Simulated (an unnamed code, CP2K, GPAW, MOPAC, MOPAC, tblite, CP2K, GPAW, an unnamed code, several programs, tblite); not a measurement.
# What cheap methods get right for SrCaTe2

Aim: run SrCaTe2 through methods of unlike cost and see what each gets, and at what price.

Method: no spin polarisation, static lattice; gaps from single points on the cell relaxed beforehand with r²SCAN, in MOPAC, tblite, CP2K, GPAW, the unnamed code (versions at each run).

4 further runs of the same task are left out: 4 set aside as unsound or not needed.

### 1 The structure to begin with

The structure is trigonal, space group R-3m (No. 166). The conventional cell has a = 4.626 Å, b = 4.626 Å, c = 22.677 Å, α = 90.00°, β = 90.00°, γ = 120.00°. Ca (site symmetry -3m) has 6 Te at 3.22 Å as nearest neighbours. Around Sr (site symmetry -3m) lie 6 Te at 3.33 Å. Te (site symmetry 3m) is surrounded by 3 Ca at 3.22 Å and 3 Sr at 3.33 Å.

Coordinates:

```xyz
4
Lattice="2.3130 1.3354 7.5590 -2.3130 1.3354 7.5590 0.0000 -2.6708 7.5590" Properties=species:S:1:pos:R:3 pbc="T T T"
Ca    2.3130    1.3354    7.5590
Sr    0.0000    0.0000   11.3385
Te    0.0000    0.0000    5.7657
Te    0.0000    0.0000   16.9112
```

The structure type (ordered alloy on rocksalt lattice) is imposed and need not be the compound's stable one.

### 2 PM6 (semi-empirical, MOPAC 23.2.5)

The gap of PM6 and PM7 is a difference of Hartree-Fock-like orbital energies, with no screening; it often comes out too large, and it hangs on the parameters.

Input file run.mop:

```
PM6 1SCF GRADIENTS AUX(PRECISION=6) THREADS=1
crystal as a cluster of 3x3x1 conventional cells

Ca 2.312961 1 1.335389 1 7.558978 1
Sr -0.000000 1 0.000000 1 11.338466 1
Te 0.000000 1 0.000000 1 5.765704 1
Te -0.000000 1 0.000000 1 16.911229 1
Ca -0.000000 1 5.341555 1 7.558978 1
Sr -2.312961 1 4.006166 1 11.338466 1
Te -2.312961 1 4.006166 1 5.765704 1
Te -2.312961 1 4.006166 1 16.911229 1
Ca -2.312961 1 9.347721 1 7.558978 1
Sr 9.251845 1 8.012333 1 11.338466 1
Te 9.251845 1 8.012333 1 5.765704 1
Te 9.251845 1 8.012333 1 16.911229 1
Ca 6.938884 1 1.335389 1 7.558978 1
Sr 4.625922 1 0.000000 1 11.338466 1
Te 4.625922 1 0.000000 1 5.765704 1
Te 4.625922 1 0.000000 1 16.911229 1
Ca 4.625922 1 5.341555 1 7.558978 1
Sr 2.312961 1 4.006166 1 11.338466 1
Te 2.312961 1 4.006166 1 5.765704 1
Te 2.312961 1 4.006166 1 16.911229 1
Ca 4.625922 1 2.670778 1 15.117955 1
Sr 2.312961 1 1.335389 1 18.897444 1
Te 2.312961 1 1.335389 1 13.324681 1
Te 2.312961 1 1.335389 1 1.793274 1
Ca 2.312961 1 9.347721 1 7.558978 1
Sr 0.000000 1 8.012333 1 11.338466 1
Te 0.000000 1 8.012333 1 5.765704 1
Te 0.000000 1 8.012333 1 16.911229 1
Ca 2.312961 1 6.676944 1 15.117955 1
Sr 0.000000 1 5.341555 1 18.897444 1
Te 0.000000 1 5.341555 1 13.324681 1
Te 0.000000 1 5.341555 1 1.793274 1
Ca 2.312961 1 4.006166 1 -0.000000 1
Sr 0.000000 1 2.670778 1 3.779489 1
Te 0.000000 1 2.670778 1 20.883659 1
Te 0.000000 1 2.670778 1 9.352251 1
Ca -0.000000 1 10.683110 1 15.117955 1
Sr -2.312961 1 9.347721 1 18.897444 1
Te -2.312961 1 9.347721 1 13.324681 1
Te -2.312961 1 9.347721 1 1.793274 1
Ca -0.000000 1 8.012333 1 -0.000000 1
Sr -2.312961 1 6.676944 1 3.779489 1
Te -2.312961 1 6.676944 1 20.883659 1
Te -2.312961 1 6.676944 1 9.352251 1
Ca 4.625922 1 0.000000 1 0.000000 1
Sr -4.625922 1 10.683110 1 3.779489 1
Te -4.625922 1 10.683110 1 20.883659 1
Te -4.625922 1 10.683110 1 9.352251 1
Ca 11.564806 1 1.335389 1 7.558978 1
Sr 9.251845 1 0.000000 1 11.338466 1
Te 9.251845 1 0.000000 1 5.765704 1
Te 9.251845 1 0.000000 1 16.911229 1
Ca 9.251845 1 5.341555 1 7.558978 1
Sr 6.938884 1 4.006166 1 11.338466 1
Te 6.938884 1 4.006166 1 5.765704 1
Te 6.938884 1 4.006166 1 16.911229 1
Ca 9.251845 1 2.670778 1 15.117955 1
Sr 6.938884 1 1.335389 1 18.897444 1
Te 6.938884 1 1.335389 1 13.324681 1
Te 6.938884 1 1.335389 1 1.793274 1
Ca 6.938884 1 9.347721 1 7.558978 1
Sr 4.625922 1 8.012333 1 11.338466 1
Te 4.625922 1 8.012333 1 5.765704 1
Te 4.625922 1 8.012333 1 16.911229 1
Ca 6.938884 1 6.676944 1 15.117955 1
Sr 4.625922 1 5.341555 1 18.897444 1
Te 4.625922 1 5.341555 1 13.324681 1
Te 4.625922 1 5.341555 1 1.793274 1
Ca 6.938884 1 4.006166 1 -0.000000 1
Sr 4.625922 1 2.670778 1 3.779489 1
Te 4.625922 1 2.670778 1 20.883659 1
Te 4.625922 1 2.670778 1 9.352251 1
Ca 4.625922 1 10.683110 1 15.117955 1
Sr 2.312961 1 9.347721 1 18.897444 1
Te 2.312961 1 9.347721 1 13.324681 1
Te 2.312961 1 9.347721 1 1.793274 1
Ca 4.625922 1 8.012333 1 -0.000000 1
Sr 2.312961 1 6.676944 1 3.779489 1
Te 2.312961 1 6.676944 1 20.883659 1
Te 2.312961 1 6.676944 1 9.352251 1
Ca 9.251845 1 0.000000 1 0.000000 1
Sr 0.000000 1 10.683110 1 3.779489 1
Te 0.000000 1 10.683110 1 20.883659 1
Te 0.000000 1 10.683110 1 9.352251 1
Ca 0.000000 1 2.670778 1 15.117955 1
Sr 11.564806 1 1.335389 1 18.897444 1
Te 11.564806 1 1.335389 1 13.324681 1
Te 11.564806 1 1.335389 1 1.793274 1
Ca -2.312961 1 6.676944 1 15.117955 1
Sr 9.251845 1 5.341555 1 18.897444 1
Te 9.251845 1 5.341555 1 13.324681 1
Te 9.251845 1 5.341555 1 1.793274 1
Ca -2.312961 1 4.006166 1 -0.000000 1
Sr 9.251845 1 2.670778 1 3.779489 1
Te 9.251845 1 2.670778 1 20.883659 1
Te 9.251845 1 2.670778 1 9.352251 1
Ca -4.625922 1 10.683110 1 15.117955 1
Sr 6.938884 1 9.347721 1 18.897444 1
Te 6.938884 1 9.347721 1 13.324681 1
Te 6.938884 1 9.347721 1 1.793274 1
Ca -4.625922 1 8.012333 1 -0.000000 1
Sr 6.938884 1 6.676944 1 3.779489 1
Te 6.938884 1 6.676944 1 20.883659 1
Te 6.938884 1 6.676944 1 9.352251 1
Ca 0.000000 1 0.000000 1 0.000000 1
Sr 4.625922 1 10.683110 1 3.779489 1
Te 4.625922 1 10.683110 1 20.883659 1
Te 4.625922 1 10.683110 1 9.352251 1
Tv 13.877767 1 0.000000 1 0.000000 1
Tv -6.938884 1 12.018499 1 -0.000000 1
Tv 0.000000 1 0.000000 1 22.676933 1
```

Started as:

```bash
mopac run.mop
```

Log:

```text
be used
 *  1SCF       - DO 1 SCF AND THEN STOP
 *  THREADS=1  - MULTI-THREADING NOT USED
 *  T=         - A TIME OF 172800.0 SECONDS REQUESTED
 *  DUMP=N     - RESTART FILE WRITTEN EVERY 7200.0 SECONDS REQUESTED
 *  AUX        - OUTPUT AUXILIARY INFORMATION
 *  GRADIENTS  - ALL GRADIENTS TO BE PRINTED
 *******************************************************************************
PM6 1SCF GRADIENTS AUX(PRECISION=6) THREADS=1
 crystal as a cluster of 3x3x1 conventional cells

   ATOM   CHEMICAL          X               Y               Z
  NUMBER   SYMBOL      (ANGSTROMS)     (ANGSTROMS)     (ANGSTROMS)

     1      Ca          2.31296100  *   1.33538900  *   7.55897800  *
     2      Sr         -0.00000000  *   0.00000000  *  11.33846600  *
     3      Te          0.00000000  *   0.00000000  *   5.76570400  *
[... 107 lines of this table left out ...]
   111      Tv          0.00000000  *   0.00000000  *  22.67693300  *

                   THE SYSTEM IS A SOLID

                UNIT CELL TRANSLATION VECTORS

              X                Y              Z
    T1 =    13.8777670      0.0000000      0.0000000
    T2 =    -6.9388840     12.0184990     -0.0000000
    T3 =     0.0000000      0.0000000     22.6769330

          CARTESIAN COORDINATES

    NO.       ATOM           X           Y           Z

     1        Ca          2.3130      1.3354      7.5590
     2        Sr         -0.0000      0.0000     11.3385
     3        Te          0.0000      0.0000      5.7657
[... 104 lines of this table left out ...]
   108        Te          4.6259     10.6831      9.3523

 General Reference for PM6:
 "Optimization of Parameters for Semiempirical Methods V: Modification of NDDO Approximations
 and Application to 70 Elements", J. J. P. Stewart, J. Mol. Mod., 13, 1173-1213 (2007)

           Empirical Formula: Ca27 Sr27 Te54  =   108 atoms

      RHF CALCULATION, NO. OF DOUBLY OCCUPIED LEVELS = 216

                   THE SYSTEM IS A SOLID

                UNIT CELL TRANSLATION VECTORS

              X                Y              Z
    T1 =    13.8777670      0.0000000      0.0000000
    T2 =    -6.9388840     12.0184990     -0.0000000
    T3 =     0.0000000      0.0000000     22.6769330

 -------------------------------------------------------------------------------
 PM6 1SCF GRADIENTS AUX(PRECISION=6) THREADS=1
 crystal as a cluster of 3x3x1 conventional cells

     1SCF WAS SPECIFIED, SO BFGS WAS NOT USED
     SCF FIELD WAS ACHIEVED

                              PM6 CALCULATION
                                                       MOPAC v23.2.5 Linux

          FINAL HEAT OF FORMATION =     -16743.87421 KCAL/MOL =  -70056.36970 KJ/MOL
          H.o.F. per unit cell    =       -620.14349 KCAL, for 27 unit cells, unit cell = Ca1 Sr1 Te2

          GRADIENT NORM           =       3378.74819          =       325.12021 PER ATOM
          IONIZATION POTENTIAL    =          5.263887 EV
          HOMO LUMO ENERGIES (EV) =         -5.264 -0.182
          NO. OF FILLED LEVELS    =        216
          MOLECULAR WEIGHT        =      10338.3000         POINT GROUP:  C1

          VOLUME OF UNIT CELL     =       3782.284 CUBIC ANGSTROMS

          DENSITY                 =          4.539 GRAMS/CC
                              A   =         13.878 ANGSTROMS
                              B   =         13.878 ANGSTROMS
                              C   =         22.677 ANGSTROMS
                            ALPHA =         90.000 DEGREES
                            BETA  =         90.000 DEGREES
                            GAMMA =        120.000 DEGREES

[... 24 lines left out ...]
       FINAL  POINT  AND  DERIVATIVES
[... 100 lines left out ...]
     99         33 Ca    CARTESIAN Z    -0.000000     -0.001224  KCAL/ANGSTROM
    100         34 Sr    CARTESIAN X     0.000000      0.001597  KCAL/ANGSTROM
    101         34 Sr    CARTESIAN Y     2.670778     -0.026645  KCAL/ANGSTROM
    102         34 Sr    CARTESIAN Z     3.779489     -0.004349  KCAL/ANGSTROM
    103         35 Te    CARTESIAN X     0.000000      0.010011  KCAL/ANGSTROM
    104         35 Te    CARTESIAN Y     2.670778     -0.038671  KCAL/ANGSTROM
    105         35 Te    CARTESIAN Z    20.883659    142.994845  KCAL/ANGSTROM
    106         36 Te    CARTESIAN X     0.000000      0.012627  KCAL/ANGSTROM
    107         36 Te    CARTESIAN Y     2.670778     -0.025155  KCAL/ANGSTROM
    108         36 Te    CARTESIAN Z     9.352251   -143.013229  KCAL/ANGSTROM
    109         37 Ca    CARTESIAN X    -0.000000     -0.005649  KCAL/ANGSTROM
    110         37 Ca    CARTESIAN Y    10.683110      0.006886  KCAL/ANGSTROM
    111         37 Ca    CARTESIAN Z    15.117955      0.008635  KCAL/ANGSTROM
    112         38 Sr    CARTESIAN X    -2.312961      0.005664  KCAL/ANGSTROM
    113         38 Sr    CARTESIAN Y     9.347721      0.019770  KCAL/ANGSTROM
    114         38 Sr    CARTESIAN Z    18.897444     -0.001534  KCAL/ANGSTROM
    115         39 Te    CARTESIAN X    -2.312961     -0.007981  KCAL/ANGSTROM
    116         39 Te    CARTESIAN Y     9.347721      0.027179  KCAL/ANGSTROM
    117         39 Te    CARTESIAN Z    13.324681    143.011744  KCAL/ANGSTROM
    118         40 Te    CARTESIAN X    -2.312961      0.001388  KCAL/ANGSTROM
    119         40 Te    CARTESIAN Y     9.347721      0.033348  KCAL/ANGSTROM
    120         40 Te    CARTESIAN Z     1.793274   -143.004166  KCAL/ANGSTROM
    121         41 Ca    CARTESIAN X    -0.000000      0.000317  KCAL/ANGSTROM
    122         41 Ca    CARTESIAN Y     8.012333     -0.001751  KCAL/ANGSTROM
    123         41 Ca    CARTESIAN Z    -0.000000     -0.001431  KCAL/ANGSTROM
    124         42 Sr    CARTESIAN X    -2.312961     -0.012336  KCAL/ANGSTROM
    125         42 Sr    CARTESIAN Y     6.676944     -0.003484  KCAL/ANGSTROM
    126         42 Sr    CARTESIAN Z     3.779489     -0.000232  KCAL/ANGSTRO
[...]
  *  15.11795500  *
    38      Sr         -2.31296100  *   9.34772100  *  18.89744400  *
    39      Te         -2.31296100  *   9.34772100  *  13.32468100  *
    40      Te         -2.31296100  *   9.34772100  *   1.79327400  *
[... 70 lines of this table left out ...]
   111      Tv          0.00000000  *   0.00000000  *  22.67693300  *

                             CARTESIAN COORDINATES

   1   Ca        2.312961000     1.335389000     7.558978000
   2   Sr       -0.000000000     0.000000000    11.338466000
   3   Te        0.000000000     0.000000000     5.765704000
[... 104 lines of this table left out ...]
 108   Te        4.625922000    10.683110000     9.352251000

           Empirical Formula: Ca27 Sr27 Te54  =   108 atoms

                  EIGENVALUES
 -70.83342 -70.83340 -68.54936 -67.73495 -67.73469 -67.73456 -67.73404 -67.73253
 -67.73193 -67.63684 -67.63651 -67.63595 -67.63547 -67.63529 -67.63474 -67.24983
 -66.42545 -66.42540 -66.42527 -66.42467 -66.42425 -66.42413 -66.09842 -66.09813
[... 50 lines of this table left out ...]
   5.43872   5.43885   5.54496   5.54501   5.54558   5.54569   5.54573   5.54576

              NET ATOMIC CHARGES AND DIPOLE CONTRIBUTIONS

  ATOM NO.   TYPE          CHARGE      No. of ELECS.   s-Pop       p-Pop
    1         Ca           1.009744        0.9903     0.45351     0.53674
    2         Sr           0.342831        1.6572     0.44261     1.21456
    3         Te          -0.676283        6.6763     1.93309     4.74319
[... 104 lines of this table left out ...]
  108         Te          -0.676450        6.6764     1.93308     4.74337

          ATOMIC ORBITAL ELECTRON POPULATIONS

     Atom    s        px        py        pz
    1 Ca   0.45351   0.18896   0.18895   0.15884
    2 Sr   0.44261   0.40125   0.40126   0.41205
    3 Te   1.93309   1.59179   1.59193   1.55948
[... 104 lines of this table left out ...]
  108 Te   1.93308   1.59203   1.59201   1.55933

 **********************
 *                    *
 * JOB ENDED NORMALLY *
 *                    *
 **********************

 TOTAL JOB TIME:             5.85 SECONDS

 == MOPAC DONE ==
```

Wall time 6 s (1 thread of Arm Neoverse V1, shared host); peak memory 0.038 GiB.

Gap 5.08 eV. The 108 atoms of the cluster fold only a few k-points onto the zone centre, so gap and energy may not be converged in the cluster's size. The state is unphysical (a heat of formation of -155 kcal/mol an atom), so these numbers say nothing of the crystal.

[end of part 1 of 3]
